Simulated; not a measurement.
# Ti3W2N5: one candidate of a structure search, part 3 of 4

Aim: relax a trial structure of Ti3W2N5 and see where it ends.

DFT PBE, scalar-relativistic, plane waves, PAW. The steps go on from the part before.

### Step 5. Full relaxation

The end of the coarse run is made exact in the group found at a tolerance of 0.06 Å and reduced to its primitive cell.

File input.yaml:

```yaml
crystal:
  lattice:
    - [2.873934813, 0.0, 0.0]
    - [-1.4369674065, 2.4889005569, 0.0]
    - [0.0, 0.0, 13.9539141038]
  atoms:
    - { symbol: Ti, position: [0.3333333333, 0.6666666667, 0.0954473306] }
    - { symbol: Ti, position: [0.3333333333, 0.6666666667, 0.5] }
    - { symbol: Ti, position: [0.3333333333, 0.6666666667, 0.9045526694] }
    - { symbol: W, position: [0.3333333333, 0.6666666667, 0.2985600056] }
    - { symbol: W, position: [0.3333333333, 0.6666666667, 0.7014399944] }
    - { symbol: "N", position: [0.0, 0.0, 0.0] }
    - { symbol: "N", position: [0.0, 0.0, 0.2025832215] }
    - { symbol: "N", position: [0.0, 0.0, 0.3959154816] }
    - { symbol: "N", position: [0.0, 0.0, 0.6040845184] }
    - { symbol: "N", position: [0.0, 0.0, 0.7974167785] }
basis:
  ecutwfc: 420
kpoints:
  mp_grid: { grid: [18, 18, 4] }
hamiltonian:
  xc: pbe
scf:
  occupations: { method: gaussian, width: 0.1 }
output:
  forces: true
  stress: true
  eigenvalues: true
  write_density: true
  write_potential: true
  elf: true
  volumetric_format: npy
relax:
  adjacent_minimum: "off"
  f_tol: 0.01
  max_steps: 80
  cell: { stress_tol: 0.05 }
```

Launch:

```
dft run input.yaml --threads 1 --pin off --max-ram 2560MiB --backend cpu --events-out ev --progress --plain --runs-dir out
```

The log of the run:

```text
Warning: RAYON_NUM_THREADS=1 ignored (pool sized by the plan → 1); use --threads N
Engine: dft, x86_64-unknown-linux-gnu
Pseudopotentials: kind: paw
Pseudopotential: Ti, paw, valence charge 12, recommended cutoff 420 eV (normal), Ti.paw
Pseudopotential: W, paw, valence charge 14, recommended cutoff 420 eV (normal), W.paw
Pseudopotential: N, paw, valence charge 5, recommended cutoff 420 eV (normal), N.paw
Functional definition: PBE
  parameter kappa = 0.804
  parameter beta = 0.06672455060314922
  exchange = pbe_x(kappa = kappa, mu = beta*pi^2/3)
  correlation = pbe_c(beta = beta)
Crystal: 10 atoms, lattice volume = 99.811 Å³
Basis set: ecut = 420 eV, 1943 PW (Γ), exchange–correlation on 40×40×192 points (8 copies of the dense FFT grid, shifted against one another)
Bands: 55, of which v1, the nominal top of the filled ones, is band 45 counted from 1 (44 counted from 0)
Symmetry: 12 space group operations
Space group: P-6m2 (ITA 187), of the structure as read, at distance tolerance 4.6e-5 Å
k-points: 111 of 1296 (time reversal used)
Non-local potential: Ti, projectors of the file, l = 0: 3, l = 1: 2, l = 2: 3, l = 3: 1
Non-local potential: W, projectors of the file, l = 0: 3, l = 1: 2, l = 2: 2, l = 3: 1
Non-local potential: N, projectors of the file, l = 0: 2, l = 1: 2, l = 2: 1
PAW form: soft (Blöchl's): semilocal exchange-correlation on the pseudo side does not see the compensation charge
PAW one-centre angular grid: Ti, 590 points (default); XC on 64 Gauss nodes
PAW one-centre angular grid: W, 590 points (default); XC on 64 Gauss nodes
PAW one-centre angular grid: N, 110 points (default); XC on 64 Gauss nodes
Initial density: superposition of atomic densities (neutral atoms: chi_scale 0, normalization atom), corrected by the library's trained network
Initial wavefunctions: pseudopotential atomic-orbital guess
Functional: x = pbe(κ = 0.804, μ = 0.2195149727645171), c = pbe(β = 0.06672455060314922)
SCF iter   1: F=—  HF=-30199.495574 eV  |F-HF|=—  |Δ(HF+E_count)|=         —  Δρ=1.49e-2  dr2=6.57e-1  ethr=1.77e-3  ⟨swp⟩=4.5  Hψ=23046  notcnv=0
preconditioner: auto → Kerker (q_TF=auto, 2.677 Å⁻¹)  [metal: Δε(μ)=0.010 eV  Ē_g=8.843 eV  σ=0.100 eV  W_gap=0.06  n_scr=28 (ndim 8)  ℏωp=26.0 eV  f_vac=0.000  D(μ)=3.49/eV (n_scr^D=10)]
SCF iter   2: F=—  HF=-30199.455708 eV  |F-HF|=—  |Δ(HF+E_count)|=   3.99e-2  Δρ=7.86e-3  dr2=3.08e-1  ethr=7.38e-4  ⟨swp⟩=2.1  Hψ=7739  notcnv=0  defer=456
SCF iter   3: F=—  HF=-30199.431109 eV  |F-HF|=—  |Δ(HF+E_count)|=   2.46e-2  Δρ=2.27e-3  dr2=4.94e-2  ethr=3.47e-4  ⟨swp⟩=2.0  Hψ=6509  notcnv=0  defer=456
SCF iter   4: F=—  HF=-30199.426935 eV  |F-HF|=—  |Δ(HF+E_count)|=   4.17e-3  Δρ=9.76e-4  dr2=4.00e-3  ethr=5.55e-5  ⟨swp⟩=1.6  Hψ=6289  notcnv=0  defer=451
SCF iter   5: F=—  HF=-30199.426671 eV  |F-HF|=—  |Δ(HF+E_count)|=   2.65e-4  Δρ=3.57e-4  dr2=4.66e-4  ethr=4.50e-6  ⟨swp⟩=2.0  Hψ=7292  notcnv=0  defer=451
SCF iter   6: F=—  HF=-30199.426639 eV  |F-HF|=—  |Δ(HF+E_count)|=   3.20e-5  Δρ=1.08e-4  dr2=2.98e-5  ethr=5.24e-7  ⟨swp⟩=2.0  Hψ=7962  notcnv=0  defer=449
SCF iter   7: F=—  HF=-30199.426622 eV  |F-HF|=—  |Δ(HF+E_count)|=   1.68e-5  Δρ=3.36e-5  dr2=1.69e-6  ethr=3.35e-8  ⟨swp⟩=2.0  Hψ=7232  notcnv=0  defer=449
SCF iter   8: F=—  HF=-30199.426622 eV  |F-HF|=—  |Δ(HF+E_count)|=   1.45e-7  Δρ=1.20e-5  dr2=1.76e-7  ethr=1.90e-9  ⟨swp⟩=2.0  Hψ=8374  notcnv=0  defer=449
SCF iter   9: F=-30199.426622 eV  HF=-30199.426622 eV  |F-HF|=4.07e-9  |Δ(HF+E_count)|=   1.49e-8  Δρ=2.82e-6  dr2=9.74e-9  ethr=1.12e-10  ⟨swp⟩=16.1  Hψ=41581  notcnv=0
SCF 1 converged in 9 iterations: F = -30199.426622 eV  dr2 = 9.74e-9
relax step   1: F+E_penalty+E_count = -30199.42662170 eV  Δ(F+E_penalty+E_count) = +0.000e0 eV  max|allowed force component| = 5.186e-2 eV/Å  Δτ_max = 0.0000 Å  P = +0.081 GPa  Ω = 99.811 Å³  (9 SCF iters, dr2 threshold 1.00e-7 eV, accepted)
Crystal: 10 atoms, lattice volume = 99.833 Å³
Initial density: handed on by an earlier stage of this run
Initial wavefunctions: those handed on with the density
iter 1 solved again at ethr=1.23e-6 eV; its pass at ethr=3.10e-3 eV (dr2=1.10e-3 eV) is discarded
SCF iter   1: F=—  HF=-30199.426706 eV  |F-HF|=—  |Δ(HF+E_count)|=         —  Δρ=4.02e-4  dr2=1.07e-3  ethr=1.23e-6  ⟨swp⟩=1.3  Hψ=22678  notcnv=0
preconditioner: auto → Kerker (q_TF=auto, 2.677 Å⁻¹)  [metal: Δε(μ)=0.025 eV  Ē_g=8.952 eV  σ=0.100 eV  W_gap=0.14  n_scr=28 (ndim 8)  ℏωp=26.0 eV  f_vac=0.000  D(μ)=3.62/eV (n_scr^D=16)]
SCF iter   2: F=—  HF=-30199.426678 eV  |F-HF|=—  |Δ(HF+E_count)|=   2.81e-5  Δρ=1.87e-4  dr2=3.76e-4  ethr=1.20e-6  ⟨swp⟩=1.0  Hψ=6105  notcnv=0
SCF iter   3: F=—  HF=-30199.426663 eV  |F-HF|=—  |Δ(HF+E_count)|=   1.44e-5  Δρ=4.78e-5  dr2=3.55e-5  ethr=4.23e-7  ⟨swp⟩=1.0  Hψ=6105  notcnv=0
SCF iter   4: F=—  HF=-30199.426642 eV  |F-HF|=—  |Δ(HF+E_count)|=   2.16e-5  Δρ=2.44e-5  dr2=2.58e-6  ethr=3.99e-8  ⟨swp⟩=1.6  Hψ=6262  notcnv=0
SCF iter   5: F=—  HF=-30199.426641 eV  |F-HF|=—  |Δ(HF+E_count)|=   2.63e-7  Δρ=8.97e-6  dr2=1.76e-7  ethr=2.90e-9  ⟨swp⟩=2.0  Hψ=8243  notcnv=0
SCF iter   6: F=-30199.426641 eV  HF=-30199.426641 eV  |F-HF|=1.74e-8  |Δ(HF+E_count)|=   2.03e-8  Δρ=3.21e-6  dr2=2.25e-8  ethr=1.89e-10  ⟨swp⟩=9.6  Hψ=36723  notcnv=0
SCF 2 converged in 6 iterations: F = -30199.426641 eV  dr2 = 2.25e-8
relax step   2: F+E_penalty+E_count = -30199.42664135 eV  Δ(F+E_penalty+E_count) = -1.965e-5 eV  max|allowed force component| = 1.932e-2 eV/Å  Δτ_max = 0.0015 Å  P = -0.005 GPa  Ω = 99.833 Å³  energy of the carried Pulay correction = -6.477e-5 eV  (6 SCF iters, dr2 threshold 1.68e-7 eV, accepted)
Crystal: 10 atoms, lattice volume = 99.845 Å³
iter 1 solved again at ethr=1.18e-8 eV; its pass at ethr=3.10e-3 eV (dr2=1.05e-5 eV) is discarded
SCF iter   1: F=—  HF=-30199.426656 eV  |F-HF|=—  |Δ(HF+E_count)|=         —  Δρ=7.90e-5  dr2=1.13e-5  ethr=1.18e-8  ⟨swp⟩=3.0  Hψ=28273  notcnv=0
preconditioner: auto → Kerker (q_TF=auto, 2.677 Å⁻¹)  [metal: Δε(μ)=0.025 eV  Ē_g=8.953 eV  σ=0.100 eV  W_gap=0.14  n_scr=28 (ndim 8)  ℏωp=26.0 eV  f_vac=0.000  D(μ)=3.59/eV (n_scr^D=16)]
SCF iter   2: F=—  HF=-30199.426635 eV  |F-HF|=—  |Δ(HF+E_count)|=   2.05e-5  Δρ=4.31e-5  dr2=4.01e-6  ethr=1.18e-8  ⟨swp⟩=1.0  Hψ=6105  notcnv=0
SCF iter   3: F=—  HF=-30199.426634 eV  |F-HF|=—  |Δ(HF+E_count)|=   6.35e-7  Δρ=1.10e-5  dr2=2.72e-7  ethr=4.50e-9  ⟨swp⟩=1.5  Hψ=6240  notcnv=0
iter 4 did not close the SCF: its close was put off for the readings that it lacked (scf_convergence_deferred on its scf_iter line)
SCF iter   4: F=-30199.426634 eV  HF=-30199.426634 eV  |F-HF|=2.40e-8  |Δ(HF+E_count)|=   4.54e-8  Δρ=3.52e-6  dr2=3.07e-8  ethr=3.05e-10  ⟨swp⟩=2.0  Hψ=7742  notcnv=0
iter 5 did not close the SCF: its close was put off for the readings that it lacked (scf_convergence_deferred on its scf_iter line)
SCF iter   5: F=-30199.426634 eV  HF=-30199.426634 eV  |F-HF|=3.26e-9  |Δ(HF+E_count)|=   1.82e-9  Δρ=1.11e-6  dr2=3.95e-9  ethr=3.45e-11  ⟨swp⟩=2.3  Hψ=8521  notcnv=0
SCF iter   6: F=-30199.426634 eV  HF=-30199.426634 eV  |F-HF|=8.15e-10  |Δ(HF+E_count)|=  1.53e-10  Δρ=3.63e-7  dr2=8.62e-10  ethr=4.44e-12  ⟨swp⟩=5.9  Hψ=31110  notcnv=0
SCF 3 converged in 6 iterations: F = -30199.426634 eV  dr2 = 8.62e-10
relax step   3: F+E_penalty+E_count = -30199.42663440 eV  Δ(F+E_penalty+E_count) = +6.950e-6 eV  max|allowed force component| = 8.963e-3 eV/Å  Δτ_max = 0.0002 Å  P = -0.023 GPa  Ω = 99.845 Å³  energy of the carried Pulay correction = -1.011e-4 eV  (6 SCF iters, dr2 threshold 6.73e-8 eV, accepted)
Initial wavefunctions: pseudopotential atomic-orbital guess (no wavefunctions were taken with the density)
iter 1 solved again at ethr=1.63e-7 eV; its pass at ethr=3.10e-3 eV (dr2=1.45e-4 eV) is discarded
SCF iter   1: F=—  HF=-30199.426749 eV  |F-HF|=—  |Δ(HF+E_count)|=         —  Δρ=2.48e-6  dr2=3.45e-9  ethr=1.63e-7  ⟨swp⟩=3.5  Hψ=38092  notcnv=0
eigensolver tolerance schedule: the retry pair's looser diagonalisation over-reported the residual by 42091.17 of it (diagonalisation noise at an unbounded share of the residual, at the tolerance the schedule requests for it); recorded, not acted on — ethr = c·dr2/N_el stays at c = 1.0e-1
preconditioner: auto → Kerker (q_TF=auto, 2.677 Å⁻¹)  [metal: Δε(μ)=0.025 eV  Ē_g=8.953 eV  σ=0.100 eV  W_gap=0.14  n_scr=28 (ndim 8)  ℏωp=26.0 eV  f_vac=0.000  D(μ)=3.60/eV (n_scr^D=16)]
SCF iter   2: F=—  HF=-30199.426732 eV  |F-HF|=—  |Δ(HF+E_count)|=   1.72e-5  Δρ=1.36e-6  dr2=6.08e-10  ethr=3.88e-12  ⟨swp⟩=4.1  Hψ=16141  notcnv=0
SCF iter   3: F=—  HF=-30199.426732 eV  |F-HF|=—  |Δ(HF+E_count)|=  2.66e-10  Δρ=7.04e-7  dr2=2.29e-10  ethr=1.00e-12  ⟨swp⟩=1.0  Hψ=6106  notcnv=0
iter 4 did not close the SCF: its close was put off for the readings that it lacked (scf_convergence_deferred on its scf_iter line)
SCF iter   4: F=-30199.426732 eV  HF=-30199.426732 eV  |F-HF|=4.00e-11  |Δ(HF+E_count)|=  1.06e-10  Δρ=9.16e-8  dr2=5.12e-11  ethr=1.00e-12  ⟨swp⟩=1.0  Hψ=6105  notcnv=0
iter 5 did not close the SCF: its close was put off for the readings that it lacked (scf_convergence_deferred on its scf_iter line)
SCF iter   5: F=-30199.426732 eV  HF=-30199.426732 eV  |F-HF|=1.82e-11  |Δ(HF+E_count)|=    0.00e0  Δρ=8.48e-8  dr2=1.90e-11  ethr=1.00e-12  ⟨swp⟩=1.0  Hψ=6105  notcnv=0
iter 6 did not close the SCF: its close was put off for the readings that it lacked (scf_convergence_deferred on its scf_iter line)
SCF iter   6: F=-30199.426732 eV  HF=-30199.426732 eV  |F-HF|=7.28e-12  |Δ(HF+E_count)|=  3.64e-12  Δρ=5.76e-8  dr2=2.62e-12  ethr=1.00e-12  ⟨swp⟩=1.0  Hψ=6105  notcnv=0
iter 7 did not close the SCF: its close was put off for the readings that it lacked (scf_convergence_deferred on its scf_iter line)
SCF iter   7: F=-30199.426732 eV  HF=-30199.426732 eV  |F-HF|=7.28e-12  |Δ(HF+E_count)|=  7.28e-12  Δρ=3.17e-8  dr2=7.55e-13  ethr=1.00e-12  ⟨swp⟩=1.0  Hψ=6105  notcnv=0
SCF iter   8: F=-30199.426732 eV  HF=-30199.426732 eV  |F-HF|=0.00e0  |Δ(HF+E_count)|=  1.09e-11  Δρ=1.37e-8  dr2=1.50e-13  ethr=1.00e-12  ⟨swp⟩=3.6  Hψ=20207  notcnv=0
SCF 4 converged in 8 iterations: F = -30199.426732 eV  dr2 = 1.50e-13
relax step   4: F+E_penalty+E_count = -30199.42673215 eV  Δ(F+E_penalty+E_count) = -9.775e-5 eV  max|allowed force component| = 8.983e-3 eV/Å  Δτ_max = 0.0000 Å  P = -0.021 GPa  Ω = 99.845 Å³  stress off target by 4.39e-2 GPa  SCF on the basis re-selected at this cell (its energy is not comparable with the rows above)  (8 SCF iters)
basis re-selected at this cell: Δ(F+E_penalty+E_count) = -9.775e-5 eV, ΔP = +0.001 GPa vs the last step (what re-selecting the basis moved, of the pressure what is left beyond the Pulay correction that the steps carried, after the strain that the cell walked since its last selection, with what the two solves' SCF thresholds leave and, on support functions, any second-order correction that the steps lacked; it is no measure of the basis error at this ecutwfc). This SCF's stress stands 4.39e-2 GPa from its target on what of the cell is left free (relax.cell.stress_tol is 5.00e-2 GPa) and its largest allowed force component is 8.98e-3 eV/Å (relax.f_tol is 1.00e-2 eV/Å): within both
SCF converged after 8 iterations
Free energy (F): -30199.426732 eV
Harris-Foulkes:  -30199.426732 eV  (|F-HF|=0.00e0)
Internal energy: -30199.408747 eV  (E = F + TS)
E sigma→0 (E₀):  -30199.417740 eV
Entropy (-TS):   -0.017985 eV (-1.798 meV/atom)
Fermi energy:    18.557263 eV
--- Per-component energies (eV) ---
  E_band       = -403.857509
  E_kinetic    = 2385.157671
  E_local      = -3923.644155  (includes V_loc(G=0)·N_el)
  E_nonlocal   = 245.754266
  E_hartree    = 1490.303090
  E_xc         = -1134.375941
  E_vxc        = -1236.025950  (∫ρ·V_xc dr)
  E_paw        = -20902.181423  (= ΣΔE_a)
  E_vpaw       = -855.706284  (= ΣTr[D̂ρ^β])
  E_aug_tail   = 0.000765  (compensation charges beyond the density's cutoff)
  E_ewald      = -8360.423020
  E_smearing   = -0.017985  (= −TS)
  E_closure    = -0.000000  (closes the sum)
  Σ components = -30199.426732   (vs F -30199.426732, Δ=0.00e0)
--- Forces (eV/Å), atoms counted from 1 ---
  atom   1  Ti     0.00000000    -0.00000000    -0.00063198
  atom   2  Ti     0.00000000    -0.00000000     0.00000000
  atom   3  Ti     0.00000000    -0.00000000     0.00063198
  atom   4  W     -0.00000000    -0.00000000    -0.00876123
  atom   5  W      0.00000000    -0.00000000     0.00876123
  atom   6  N     -0.00000000    -0.00000000    -0.00000000
  atom   7  N     -0.00000000    -0.00000000     0.00898282
  atom   8  N     -0.00000000    -0.00000000     0.00156583
  atom   9  N      0.00000000    -0.00000000    -0.00156583
  atom  10  N     -0.00000000    -0.00000000    -0.00898282
  max |Σ_I F_I| component: 1.03e-15 eV/Å
--- Stress (GPa, compression-positive) ---
       -0.043927      -0.000000      -0.000000
       -0.000000      -0.043927       0.000000
       -0.000000       0.000000       0.023984
  P = ⅓ Tr σ = -0.0213 GPa (-0.213 kbar)
--- Band table (eV; the first three rows and the last of 111) ---
  k-point 0: bands = ["-56.9443", "-56.9443", "-38.5118", "-38.3635", "-38.3023", "-21.3693", "-21.3623", "-20.7985", "-20.7985", "-20.7985", "-20.7985", "-15.0174", "-14.9367", "-14.4698", "-14.4104", "-14.4104", "-14.3277", "-14.3277", "-14.2830", "-14.2830", "0.6177", "0.9291", "2.3159", "2.9166", "3.6013", "9.6086", "10.0215", "12.8213", "13.3547", "13.4794", "13.4794", "13.5361", "13.5361", "14.6587", "14.6587", "14.6923", "14.6923", "15.3687", "15.8010", "15.8010", "15.8934", "17.7747", "18.0275", "18.4461", "18.4461", "18.7269", "18.7269", "19.5118", "19.5118", "19.6470", "19.6470", "20.0059", "20.8397", "21.1549", "21.1549"]
  k-point 1: bands = ["-56.9443", "-56.9443", "-38.5118", "-38.3635", "-38.3023", "-21.3694", "-21.3622", "-20.7985", "-20.7985", "-20.7985", "-20.7985", "-15.0181", "-14.9358", "-14.4699", "-14.4104", "-14.4104", "-14.3277", "-14.3277", "-14.2830", "-14.2830", "0.6328", "0.9033", "2.3877", "2.8213", "3.6376", "9.5004", "10.1784", "12.5293", "13.4814", "13.4814", "13.5339", "13.5339", "13.7314", "14.6635", "14.6635", "14.6877", "14.6877", "15.0323", "15.8005", "15.8005", "16.2230", "17.2992", "18.4559", "18.4559", "18.5064", "18.7577", "18.7577", "19.2468", "19.2468", "19.8091", "19.9895", "19.9895", "20.8726", "20.9123", "20.9123"]
  k-point 2: bands = ["-56.9443", "-56.9443", "-38.5118", "-38.3635", "-38.3023", "-21.3695", "-21.3621", "-20.7985", "-20.7985", "-20.7985", "-20.7985", "-15.0188", "-14.9351", "-14.4701", "-14.4104", "-14.4104", "-14.3277", "-14.3277", "-14.2830", "-14.2830", "0.6509", "0.8749", "2.5079", "2.6817", "3.6694", "9.4266", "10.3070", "12.3346", "13.4836", "13.4836", "13.5314", "13.5314", "14.1083", "14.6728", "14.6728", "14.6789", "14.6789", "14.6806", "15.8000", "15.8000", "16.6529", "16.8294", "18.4657", "18.4657", "18.8073", "18.8073", "18.8748", "19.0926", "19.0926", "19.5378", "20.3320", "20.3320", "20.5795", "20.5795", "20.8985"]
  k-point 110: bands = ["-56.8680", "-56.8680", "-38.4003", "-38.2472", "-38.1909", "-21.4694", "-21.4693", "-21.3889", "-21.3888", "-21.1673", "-21.1617", "-14.8725", "-14.8599", "-14.8236", "-14.8195", "-14.7547", "-14.7392", "-14.7356", "-14.6845", "-14.3397", "2.8459", "2.8940", "3.1160", "3.1405", "4.5493", "10.2453", "10.4746", "11.3264", "11.6827", "11.8499", "11.9370", "12.1579", "12.3212", "12.9072", "13.0184", "13.4992", "13.6384", "13.8289", "14.5026", "14.9420", "16.6931", "16.8422", "18.6593", "18.6856", "19.1122", "19.3964", "19.6084", "20.2307", "20.3697", "20.7354", "20.9143", "20.9382", "21.2173", "21.7134", "21.8311"]
--- Relaxed structure (3 steps of the walk, 3 accepted, 1 SCFs on fresh bases) ---
  F+E_penalty+E_count = -30199.42673215 eV   max|allowed force component| = 8.983e-3 eV/Å   (the final SCF, on the basis selected at the relaxed cell)
  cell:  # Å, volume = 99.8449 Å³
    - [2.8740868319373374, 8.438745530882323e-21, -1.496807781240694e-20]
    - [-1.4370434159686687, 2.489032209140071, 7.484038906203953e-21]
    - [-7.267502072337996e-20, 2.7036458991472048e-33, 13.957103591463591]
  atoms:
    - { symbol: Ti, position: [0.3333333333333333, 0.6666666666666666, 0.09534334916798408] }
    - { symbol: Ti, position: [0.3333333333333333, 0.6666666666666666, 0.49999999999999994] }
    - { symbol: Ti, position: [0.3333333333333333, 0.6666666666666666, 0.9046566508320159] }
    - { symbol: W, position: [0.3333333333333333, 0.6666666666666666, 0.298625661041786] }
    - { symbol: W, position: [0.3333333333333333, 0.6666666666666666, 0.701374338958214] }
    - { symbol: N, position: [6.162975907995425e-33, -3.700743415524893e-17, 3.399321845712319e-21] }
    - { symbol: N, position: [-2.2413548933545783e-21, -3.700743415524893e-17, 0.20260816931507103] }
    - { symbol: N, position: [-3.625482206591363e-21, -3.700743415524893e-17, 0.3959558357000586] }
    - { symbol: N, position: [3.62548220660591e-21, -3.700743415524893e-17, 0.6040441642999415] }
    - { symbol: N, position: [2.241354893369125e-21, -3.700743415524893e-17, 0.7973918306849289] }
```

It took 9.1 min on 1 thread of Intel Xeon at 2.50GHz (Skylake/Cascade Lake), shared host; peak memory 0.72 GiB.

The steps of the relaxation:

| step | E - E(step 1) (eV/cell) | largest force component (eV/Å) | pressure (GPa) | volume (Å³) |
| --- | --- | --- | --- | --- |
| 1 | 0.0000 | 0.0519 | 0.08 | 99.81 |
| 2 | 0.0000 | 0.0193 | -0.01 | 99.83 |
| 3 | 0.0000 | 0.0090 | -0.02 | 99.84 |
| 4 | -0.0001 | 0.0090 | -0.02 | 99.84 |

Step 1 is the start. Step 4 repeats the geometry before it on a plane-wave basis chosen anew for that cell, so its energy need not be comparable with the rows above.

|  | before | after | change |
| --- | --- | --- | --- |
| a (Å) | 2.874 | 2.874 | 0.0 % |
| b (Å) | 2.874 | 2.874 | 0.0 % |
| c (Å) | 13.954 | 13.957 | 0.0 % |
| volume (Å³/atom) | 9.98 | 9.98 | 0.0 % |
| shortest distance (Å) | 2.128 | 2.127 | 0.0 % |
| space group (0.01 Å) | P-6m2 | P-6m2 | same |

Forces and stress were held to the start's 12 operations: a distortion of lower symmetry was not tested.

Density in a lattice plane of the grid's cell (edges 2.87 and 13.96 Å, at 0.667 of the third edge), which holds Ti and W.

Ten even steps from '0' (0.21 e/Å³) to '9' (10.18 e/Å³):
```
013100
059500
001000
000000
012100
043400
012100
000000
002000
059500
002000
000000
012100
043400
012100
000000
001000
059500
013100
000000
```
Columns run along the first of these edges and rows up along the second, over one cell in 6 and 20 even steps from the bottom left corner. Atoms in the plane (fractional): Ti at (0.33, 0.10), Ti at (0.33, 0.50), Ti at (0.33, 0.90), W at (0.33, 0.30), W at (0.33, 0.70).

ELF in the same plane.

Ten even steps from '0' (0.00) to '9' (0.73):
```
248426
270722
237325
833389
359536
480844
359536
843489
238325
370733
238325
843489
359536
480844
359536
833389
237325
270722
248426
833389
```
Columns run along the first of these edges and rows up along the second, over one cell in 6 and 20 even steps from the bottom left corner. Atoms in the plane (fractional): Ti at (0.33, 0.10), Ti at (0.33, 0.50), Ti at (0.33, 0.90), W at (0.33, 0.30), W at (0.33, 0.70).

Both are smooth fields of the valence electrons: close to the nuclei they are not physical.

Outside the cores ELF peaks at 0.84 beside N, off the lines to its neighbours, 0.7 Å from N; 0.84 in the shell around N, 0.7 Å from N; 0.76 between the atoms, 1.7 Å from Ti.

### Step 6. A further run, with the input changed

File input.yaml:

```yaml
crystal:
  lattice:
    - [2.8740868319, 0.0, 0.0]
    - [-1.437043416, 2.4890322091, 0.0]
    - [0.0, 0.0, 13.9571035915]
  atoms:
    - { symbol: Ti, position: [0.3333333333, 0.6666666667, 0.0953433492] }
    - { symbol: Ti, position: [0.3333333333, 0.6666666667, 0.5] }
    - { symbol: Ti, position: [0.3333333333, 0.6666666667, 0.9046566508] }
    - { symbol: W, position: [0.3333333333, 0.6666666667, 0.298625661] }
    - { symbol: W, position: [0.3333333333, 0.6666666667, 0.701374339] }
    - { symbol: "N", position: [0.0, 0.0, 0.0] }
    - { symbol: "N", position: [0.0, 0.0, 0.2026081693] }
    - { symbol: "N", position: [0.0, 0.0, 0.3959558357] }
    - { symbol: "N", position: [0.0, 0.0, 0.6040441643] }
    - { symbol: "N", position: [0.0, 0.0, 0.7973918307] }
basis:
  ecutwfc: 420
kpoints:
  mp_grid: { grid: [18, 18, 4], kspacing: 0.3 }
hamiltonian:
  xc: pbe
scf:
  occupations: { method: gaussian, width: 0.1 }
  max_iter: 100
output:
  forces: true
  eigenvalues: true
  stress: true
```

Launch:

```
dft run input.yaml --threads 1 --pin off --max-ram 2560MiB --backend cpu --events-out ev --progress --plain --runs-dir out
```

The log of the run:

```text
Error: invalid value for `kpoints.mp_grid.kspacing`: mutually exclusive with `grid` — set one or the other
```

Run time: 0.33 s. Hardware: 1 thread of Intel Xeon at 2.50GHz (Skylake/Cascade Lake), shared host; peak memory 0.084 GiB.

### Step 7. Reading the log

The program refused the input before any cycle. It says: «invalid value for `kpoints.mp_grid.kspacing`: mutually exclusive with `grid` — set one or the other»

The suspect setting: kpoints.mp_grid.kspacing is 0.3. The k-point mesh is ill-defined.

The cure: delete kpoints.mp_grid.kspacing.

[end of part 3 of 4]
